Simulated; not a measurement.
# TaCrB4: from a guess to a relaxed structure, part 3 of 3

Where does this trial cell of TaCrB4 go when cell and atoms are let free?

DFT PBE, scalar-relativistic, plane waves, PAW. Earlier steps stand in the parts before.

## (5) A run with other settings

Contents of input.yaml:

```yaml
crystal:
  lattice:
    - [4.0057160439, 0.0, 0.0]
    - [-2.002858022, 3.4690518544, 0.0]
    - [0.0, 0.0, 4.2663961183]
  atoms:
    - { symbol: Ta, position: [0.3333333333, 0.6666666667, 0.0] }
    - { symbol: Cr, position: [0.0, 0.0, 0.5] }
    - { symbol: B, position: [0.6666666667, 0.3333333333, 0.0] }
    - { symbol: B, position: [0.5084723572, 0.0169447144, 0.5] }
    - { symbol: B, position: [0.9830552856, 0.4915276428, 0.5] }
    - { symbol: B, position: [0.5084723572, 0.4915276428, 0.5] }
basis:
  ecutwfc: 420
kpoints:
  mp_grid: { grid: [12, 12, 10] }
hamiltonian:
  xc: pbe
scf:
  occupations: { method: gaussian, width: 0.1 }
  max_iter: 60
output:
  forces: true
  eigenvalues: true
  stress: true
relax:
  adjacent_minimum: "off"
  f_tol: 0.01
  max_steps: 80
  cell: { stress_tol: 0.05 }
magnetization:
  spin_polarized: "yes please"
```

The run is started by

```sh
$ dft run input.yaml --threads 4 --pin off --max-ram 8192MiB --backend cpu --events-out ev --progress --plain --runs-dir out
```

Output:

```text
Error: YAML parse error: error: line 32 column 19: invalid boolean (strict mode expects true/false)
  --> <input>:32:19
   |
30 |   cell: { stress_tol: 0.05 }
31 | magnetization:
32 |   spin_polarized: "yes please"
   |                   ^ invalid boolean (strict mode expects true/false)
```

Run time: 0.02 s. Hardware: 4 threads of Arm Neoverse V2, shared host; peak memory 0.022 GiB.

## (6) What went wrong

Nothing was computed: the input was turned down at the start. Its message: «line 32 column 19: invalid boolean (strict mode expects true/false)»

In the input, magnetization.spin_polarized is yes please. A value is not one that its key takes.

What to do: delete magnetization.spin_polarized (the default then holds).

## (7) Results

What follows sums up all 3 parts. Changes of volume or cell count from the first structure of part 1.

| quantity | value |
| --- | --- |
| symmetry at the end (tolerance 0.05 Å) | space group P-6m2 (No. 187) |
| conventional cell | a = 4.006 Å, b = 4.006 Å, c = 4.267 Å, α = 90.00°, β = 90.00°, γ = 120.00° |
| volume | 9.88 Å³/atom |
| energy over the elements | +0.35 eV/atom |
| gap on the mesh | none (metal) |

The symmetry goes from space group P-6 (No. 174) to space group P-6m2 (No. 187), and the volume per atom shrinks by 3.4 % from the first guess. The formation energy is positive, so the separate elements lie lower. No finished test with a distortion of lower symmetry is shown, so the end may be a saddle point. Spin-orbit coupling is left out for Ta. Some metallic runs here have no spin polarisation while others do, so their energies compare only roughly. Where forces pass 15 eV/Å atoms stand far too close, the PAW spheres overlap strongly and those numbers are rough. Other magnetic orders were not searched.
